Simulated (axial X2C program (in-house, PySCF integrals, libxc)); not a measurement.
**A two-component session on SnH⁺: properties at the nuclei**

Wanted for SnH⁺: properties at the nuclei, at the two-component level.

Program: an in-house X2C program for linear molecules on PySCF integrals. Level of theory: two-component X2C with atomic mean-field terms, Sn dyall-cv3z, H dyall-v3z. These are calculated values, not measurements.

### Step 1. Set-up

Contents of task.json:

```json
{"zs": [50, 1], "q": 1, "bas": ["dyall-cv3z", "dyall-v3z"], "r0": 1.72, "levels": ["PBE0", "HF", "TPSSh", "BP86", "BHandHLYP"], "nst": 3}
```

Keys: zs atomic numbers; q charge; bas basis sets; r0 starting distance in Å; levels methods (HF also brings MP2); nst determinants followed.

On the command line:

```
$ python soeom.py task.json out
```

Nuclei are Gaussian, cores are contracted, and the Gaunt term is on.

### Step 2. Expectation values, lowest determinant

R = 1.762 Å. State: Ω = 0 (closed shell).

Output of the PBE0 run:

```text
two-component X2C + atomic mean field  PBE0
basis functions 146  fitting functions 745  grid points 5073
iter        total energy     max residual
   1      -6173.593291647     1.38e+00
   2      -6173.947604214     6.57e-03
   3      -6173.947853896     6.09e-03
   4      -6173.948230116     3.94e-04
   5      -6173.948231561     1.86e-04
   6      -6173.948231851     3.14e-05
   7      -6173.948231864     5.81e-06
   8      -6173.948231865     2.38e-06
converged
one-electron -8499.86473667  Coulomb 2480.81388041  exact exchange -40.99379292  xc functional -125.40073991  nuclear repulsion 15.01637942  atomic mean-field constant -3.51922219
```

The highest occupied spinor is 50% Sn p, 31% H s, 15% Sn s.

| level | qzz Sn (a.u.) | qzz H (a.u.) |
| --- | --- | --- |
| PBE0 | -11.38 | 0.08 |
| HF | -11.32 | 0.08 |
| TPSSh | -11.26 | 0.08 |
| BP86 | -11.33 | 0.08 |
| BHandHLYP | -11.36 | 0.08 |

Eeff is the effective electric field on the electron dipole moment in this Ω state and Ws the scalar–pseudoscalar constant (defined with the proton number Z and per Ω); A∥ is the parallel hyperfine constant, which follows by multiplying with the nuclear g factor gI = μI/(I μN); qzz is the electric field gradient, eQq0 = 234.96 MHz × Q/barn × qzz. The operators were transformed with the bare-nucleus X2C matrices.

### Step 3. Expectation values, a higher determinant

R = 1.762 Å. State: Ω = 1 (excess of +ω over −ω: 2 × ω = 1/2), 2.44 eV above the lowest in the PBE0 search for states (made at or near this distance, with looser thresholds).

Output of the PBE0 run:

```text
two-component X2C + atomic mean field  PBE0
basis functions 146  fitting functions 745  grid points 5073
iter        total energy     max residual
   1      -6173.529296594     1.60e+00
   2      -6173.859595988     6.16e-03
   3      -6173.859877220     6.41e-03
   4      -6173.860249074     5.22e-04
   5      -6173.860255558     2.56e-04
   6      -6173.860257182     9.67e-05
   7      -6173.860257574     1.43e-05
   8      -6173.860257582     3.05e-06
   9      -6173.860257582     1.92e-06
converged
one-electron -8499.88272533  Coulomb 2480.89138704  exact exchange -40.98970129  xc functional -125.37637523  nuclear repulsion 15.01637942  atomic mean-field constant -3.51922219
```

The highest occupied spinor is 97% Sn p, 3% H p.

| level | Eeff magnitude (GV/cm) | Ws magnitude Sn (kHz) | A∥/gI Sn (MHz) | qzz Sn (a.u.) | A∥/gI H (MHz) | qzz H (a.u.) |
| --- | --- | --- | --- | --- | --- | --- |
| PBE0 | 18.4 | 10.8 | 2940 | 0.60 | 96.9 | 0.08 |
| HF | 22.4 | 13.2 | 2270 | 0.22 | 108 | 0.09 |
| TPSSh | 18.1 | 10.6 | 2910 | 0.78 | 99 | 0.09 |
| BP86 | 16.8 | 9.86 | 3140 | 0.70 | 95 | 0.08 |
| BHandHLYP | 19.2 | 11.3 | 2800 | 0.59 | 102 | 0.09 |

### Step 4. Expectation values, a higher determinant

R = 1.762 Å. State: Ω = 2 (excess of +ω over −ω: ω = 1/2, ω = 3/2), 2.48 eV above the lowest in the PBE0 search for states (made at or near this distance, with looser thresholds).

Output of the PBE0 run:

```text
two-component X2C + atomic mean field  PBE0
basis functions 146  fitting functions 745  grid points 5073
iter        total energy     max residual
   1      -6173.531747449     1.51e+00
   2      -6173.857266040     5.73e-03
   3      -6173.857537104     6.57e-03
   4      -6173.857918955     5.43e-04
   5      -6173.857926297     2.68e-04
   6      -6173.857928390     1.60e-04
   7      -6173.857928965     8.95e-05
   8      -6173.857929151     1.41e-05
   9      -6173.857929156     2.37e-06
  10      -6173.857929156     6.24e-07
converged
one-electron -8499.56400977  Coulomb 2480.57715652  exact exchange -40.99172256  xc functional -125.37651058  nuclear repulsion 15.01637942  atomic mean-field constant -3.51922219
```

The highest occupied spinor is 97% Sn p, 3% H p.

| level | Eeff magnitude (GV/cm) | Ws magnitude Sn (kHz) | A∥/gI Sn (MHz) | qzz Sn (a.u.) | A∥/gI H (MHz) | qzz H (a.u.) |
| --- | --- | --- | --- | --- | --- | --- |
| PBE0 | 20.9 | 6.12 | 1250 | -0.39 | 42 | 0.08 |
| HF | 27.7 | 8.16 | 1310 | -1.24 | 41.3 | 0.08 |
| TPSSh | 20.3 | 5.94 | 1230 | -0.19 | 43.8 | 0.09 |
| BP86 | 18.8 | 5.51 | 1250 | -0.20 | 42.6 | 0.08 |
| BHandHLYP | 22.3 | 6.56 | 1290 | -0.33 | 45.1 | 0.08 |

### Step 5. Summary of results

| quantity | value |
| --- | --- |
| lowest determinant | Ω = 0 (closed shell) |
| qzz Sn (a.u.), PBE0 | -11.38 |
| qzz H (a.u.), PBE0 | 0.08 |
| higher determinant | Ω = 1 (excess of +ω over −ω: 2 × ω = 1/2) |
| Eeff magnitude (GV/cm), PBE0, higher determinant | 18.4 |
| Ws magnitude Sn (kHz), PBE0, higher determinant | 10.8 |
| A∥/gI Sn (MHz), PBE0, higher determinant | 2940 |
| qzz Sn (a.u.), PBE0, higher determinant | 0.60 |
| higher determinant | Ω = 2 (excess of +ω over −ω: ω = 1/2, ω = 3/2) |
| Eeff magnitude (GV/cm), PBE0, higher determinant | 20.9 |
| Ws magnitude Sn (kHz), PBE0, higher determinant | 6.12 |
| A∥/gI Sn (MHz), PBE0, higher determinant | 1250 |
| qzz Sn (a.u.), PBE0, higher determinant | -0.39 |

**Reading.** The expectation values come from single determinants, which for open shells can mix terms of unlike spin or miss the lowest Ω, so a determinant need not be a state. Eeff is the effective electric field on the electron dipole moment in this Ω state and Ws the scalar–pseudoscalar constant (defined with the proton number Z and per Ω); A∥ is the parallel hyperfine constant, which follows by multiplying with the nuclear g factor gI = μI/(I μN); qzz is the electric field gradient, eQq0 = 234.96 MHz × Q/barn × qzz. The operators were transformed with the bare-nucleus X2C matrices.

Cost: 3 timed runs behind this (inputs of 2 atoms) needed 1.5 to 2.2 s of wall time each, on one thread of Intel Xeon at 2.3 GHz. The hosts were shared with other jobs.
